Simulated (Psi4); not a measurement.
**CH2I2 (diiodomethane) at PBE0/def2-SVP (core potential)**

What is the vertical ionisation energy of CH2I2 (diiodomethane) at PBE0/def2-SVP (core potential)? 

The results are computed with Psi4 1.11.

## 1. The molecule

The species is CH2I2 (5 atoms), meant as a singlet with charge 0. SMILES: `ICI`. The shape is that of a PBE0-D4/def2-TZVP optimisation.

Bond lengths: I1–C2 2.122 Å, C2–I3 2.122 Å, C2–H4 1.084 Å, C2–H5 1.084 Å. Angles: I1–C2–I3 115.2°, I1–C2–H4 107.5°, I1–C2–H5 107.5°, I3–C2–H4 107.5°, I3–C2–H5 107.5°, H4–C2–H5 111.7°.

## 2. The energy at PBE0/def2-SVP (core potential)

Contents of job.inp:

```
memory 1600 MB

molecule geom {
  0 1
  I     -0.649400    -0.998600     1.624400
  C     -0.133200     0.090700    -0.122200
  I      1.923900     0.045000    -0.642100
  H     -0.403500     1.126400     0.047700
  H     -0.688000    -0.337100    -0.949100
  symmetry c1
  no_reorient
  no_com
}

set {
  reference            rks
  puream               true
  e_convergence        1e-09
  d_convergence        1e-08
  scf_type             pk
  dft_radial_points    99
  dft_spherical_points 590
}

e_tot, wfn = energy("pbe0/def2-SVP", return_wfn=True)
print_variables()
```

Started as:

```bash
psi4 job.inp job.out -n 1
```

job.out, cut to the lines that bear on the results:

```text
[...]
    !!!  WARNING: ECP capability is in beta. Please check occupations closely.  !!!
[...]
  Running in c1 symmetry.
[...]
  Nuclear repulsion =  193.142789874403377
[...]
  Multiplicity = 1
[...]
  Nalpha       = 29
  Nbeta        = 29
[...]
    Number of basis functions: 76
[...]
   @RKS iter   1:  -634.42362914003786   -5.51186e+00   8.03579e-03 DIIS/ADIIS
[...]
   @RKS iter  11:  -634.64414440682913   -2.27374e-13   3.67585e-09 DIIS
[...]
    Orbital Energies [Eh]
    ---------------------
    Doubly Occupied:
       1A    -10.329955     2A     -6.907364     3A     -6.907359
       4A     -4.925965     5A     -4.925959     6A     -4.909678
       7A     -4.909672     8A     -4.909272     9A     -4.909266
      10A     -1.952742    11A     -1.952604    12A     -1.947558
      13A     -1.947485    14A     -1.947177    15A     -1.947143
      16A     -1.933222    17A     -1.933221    18A     -1.933212
      19A     -1.933211    20A     -0.810932    21A     -0.717044
      22A     -0.644054    23A     -0.489945    24A     -0.421297
      25A     -0.395460    26A     -0.288564    27A     -0.282067
      28A     -0.276310    29A     -0.267648
[...]
  @RKS Final Energy:  -634.64414440682913
   => Energetics <=
    Nuclear Repulsion Energy =            193.1427898744033769
    One-Electron Energy =               -1473.3226721387511589
    Two-Electron Energy =                 684.0759307493505048
    DFT Exchange-Correlation Energy =     -38.5401928918318575
    Empirical Dispersion Energy =           0.0000000000000000
    VV10 Nonlocal Energy =                  0.0000000000000000
    Total Energy =                       -634.6441444068291275
[...]
 Multipole Moments:
 ------------------------------------------------------------------------------------
     Multipole            Electronic (a.u.)      Nuclear  (a.u.)        Total (a.u.)
 ------------------------------------------------------------------------------------
 L = 1.  Multiply by 2.5417464519 to convert [e a0] to [Debye]
 Dipole X            :        -56.9384883           56.6384935           -0.2999949
 Dipole Y            :         42.7520383          -42.5311210            0.2209173
 Dipole Z            :        -43.5567298           43.3180030           -0.2387268
 Magnitude           :                                                    0.4424837
[...]
```

Run time: 9.6 s. Hardware: 1 thread of Intel Xeon Platinum 8488C (Sapphire Rapids), shared host; peak memory 0.79 GiB.

## 3. The doublet cation: energy and gradient at UPBE0/def2-SVP (core potential)

Contents of run.py:

```python
import psi4

psi4.set_memory(1600000000)
psi4.set_num_threads(1)
psi4.core.set_output_file('psi4.out', False)

m = psi4.geometry("""
1 2
I     -0.649400    -0.998600     1.624400
C     -0.133200     0.090700    -0.122200
I      1.923900     0.045000    -0.642100
H     -0.403500     1.126400     0.047700
H     -0.688000    -0.337100    -0.949100
symmetry c1
no_reorient
no_com
""")

psi4.set_options({
    'basis': 'def2-SVP',
    'reference': 'uks',
    'puream': True,
    'e_convergence': 1e-09,
    'd_convergence': 1e-08,
    'scf_type': 'pk',
    'dft_radial_points': 99,
    'dft_spherical_points': 590,
    'maxiter': 200,
})

e_tot = psi4.gradient("pbe0")
print('gradient / Eh bohr^-1')
print(e_tot.np.round(6))
```

Started as:

```bash
python run.py
```

psi4.out, cut to the lines that bear on the results:

```text
[...]
    !!!  WARNING: ECP capability is in beta. Please check occupations closely.  !!!
[...]
  Running in c1 symmetry.
[...]
  Nuclear repulsion =  193.142789874403377
[...]
  Multiplicity = 2
[...]
  Nalpha       = 29
  Nbeta        = 28
[...]
    Number of basis functions: 76
[...]
   @UKS iter   1:  -634.17413817358658   -5.26237e+00   6.38605e-03 ADIIS/DIIS
[...]
   @UKS iter  21:  -634.30042909317876   -8.29914e-12   8.75218e-09 DIIS
[...]
   @S^2 Observed:                7.558882193E-01
[...]
  @UKS Final Energy:  -634.30042909317876
   => Energetics <=
    Nuclear Repulsion Energy =            193.1427898744033769
    One-Electron Energy =               -1459.9178039868688757
    Two-Electron Energy =                 670.7836754026519657
    DFT Exchange-Correlation Energy =     -38.3090903833652376
    Empirical Dispersion Energy =           0.0000000000000000
    VV10 Nonlocal Energy =                  0.0000000000000000
    Total Energy =                       -634.3004290931787637
[...]
 Multipole Moments:
 ------------------------------------------------------------------------------------
     Multipole            Electronic (a.u.)      Nuclear  (a.u.)        Total (a.u.)
 ------------------------------------------------------------------------------------
 L = 1.  Multiply by 2.5417464519 to convert [e a0] to [Debye]
 Dipole X            :        -55.9355892           56.6384935            0.7029043
 Dipole Y            :         41.9993973          -42.5311210           -0.5317237
 Dipole Z            :        -42.7889883           43.3180030            0.5290147
 Magnitude           :                                                    1.0279402
[...]
  -Total Gradient:
     Atom            X                  Y                   Z
    ------   -----------------  -----------------  -----------------
       1       -0.011548801523     0.002768372492    -0.000769429683
       2        0.006490142974    -0.004802618013     0.005183321688
       3       -0.001483136117     0.006844980028    -0.009623270313
       4        0.002107189774    -0.008392969266    -0.001476423633
       5        0.004434833619     0.003582062572     0.006685989360
[...]
```

On the terminal:

```text
gradient / Eh bohr^-1
[[-0.011549  0.002768 -0.000769]
 [ 0.00649  -0.004803  0.005183]
 [-0.001483  0.006845 -0.009623]
 [ 0.002107 -0.008393 -0.001476]
 [ 0.004435  0.003582  0.006686]]
```

Run time: 26 s. Hardware: 1 thread of Intel Xeon Platinum 8488C (Sapphire Rapids), shared host; peak memory 0.79 GiB.

## 4. Results

Level: PBE0/def2-SVP (core potential).

| quantity | value |
| --- | --- |
| singlet CH2I2: total energy | -634.64414 Eh |
| singlet CH2I2: dipole moment | 1.12 D |
| singlet CH2I2: HOMO energy | -7.28 eV |
| singlet CH2I2: LUMO energy | -1.71 eV |
| singlet CH2I2: HOMO–LUMO gap | 5.57 eV |
| doublet cation: total energy | -634.30043 Eh |
| doublet cation: HOMO energy (highest over α and β) | -13.16 eV |
| doublet cation: LUMO energy (lowest over α and β) | -11.41 eV |
| doublet cation: ⟨S²⟩ | 0.756 |
| doublet cation: largest force on an atom | 0.612 eV/Å |
| vertical ionisation energy (to the doublet cation) | 9.353 eV |

**Reading.** The vertical ionisation energy comes to 9.35 eV (902 kJ/mol). −ε(HOMO) before ionisation, 7.28 eV, is 2.07 eV below this ionisation energy.
